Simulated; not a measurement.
This script makes vertical spin-state energies of CH7OSbSi, SMILES C[SiH](O)[SbH2] with the Python package of the program (0.2.0).

The script reads `ch7osbsi.xyz`:
```text
11

C    -0.50300    1.09980   -0.30180
Si   -0.15300   -0.39760    0.66150
O     0.92870   -0.00840    1.89890
Sb    0.95430   -2.09050   -0.88030
H    -1.26300    0.88410   -1.14180
H    -1.00730    1.91630    0.35730
H     0.40650    1.55710   -0.75160
H    -1.34400   -0.92470    1.24080
H     0.46130    0.60530    2.56200
H     1.95180   -0.88760   -1.55030
H    -0.36700   -1.81080   -2.07400
```

`ch7osbsi_spin.py`
```python
"""Vertical spin-state energies of CH7OSbSi."""

import dft as az

BASIS = "def2-TZVP"
FUNCTIONAL = "cam_b3lyp"

mol = az.Crystal.molecule_from_extxyz("ch7osbsi.xyz")

calculation = (
    mol.calculation()
    .basis(gaussian=BASIS)
    .functional(FUNCTIONAL)
)
found = {}
for unpaired in [0, 2]:
    r = calculation.spin("collinear", total=unpaired).run(threads=1).report
    s = unpaired / 2
    found[unpaired] = r["free_energy_ev"]
    print(f"2S+1 = {unpaired + 1}: E = {found[unpaired]:.5f} eV, <S^2> = {abs(r['mean_field']['state']['spin_squared']):.3f} (pure state {s * (s + 1):.2f})")
lowest = min(found, key=found.get)
for unpaired, e in found.items():
    print(f"multiplicity {unpaired + 1}: {(e - found[lowest]):.3f} eV above the lowest")
```

Which spin state is lowest at this geometry, and how far above lie the others?

In order: multiplicity 1 (+0.00 eV) and multiplicity 3 (+4.66 eV), all at the one geometry.

The output:

```console
$ python ch7osbsi_spin.py
2S+1 = 1: E = -17614.68593 eV, <S^2> = 0.000 (pure state 0.00)
2S+1 = 3: E = -17610.03055 eV, <S^2> = 2.010 (pure state 2.00)
multiplicity 1: 0.000 eV above the lowest
multiplicity 3: 4.655 eV above the lowest
```

These settings explore the input space; basis and method may be short of convergence. The geometry is a force-field or estimated start, not a minimum of this method, and the basis set is short of its limit. All parts are taken at fixed geometry, without zero-point energy. def2 sets replace the cores of elements past krypton by effective core potentials. Spin-orbit coupling, which mixes and shifts the spin states of heavy atoms, is left out. Wall time of the script: 78 s on 1 thread of Arm Neoverse V2 (shared host), peak memory 1 GiB.

(Lines on the test bed's own set-up are left out of the output.)
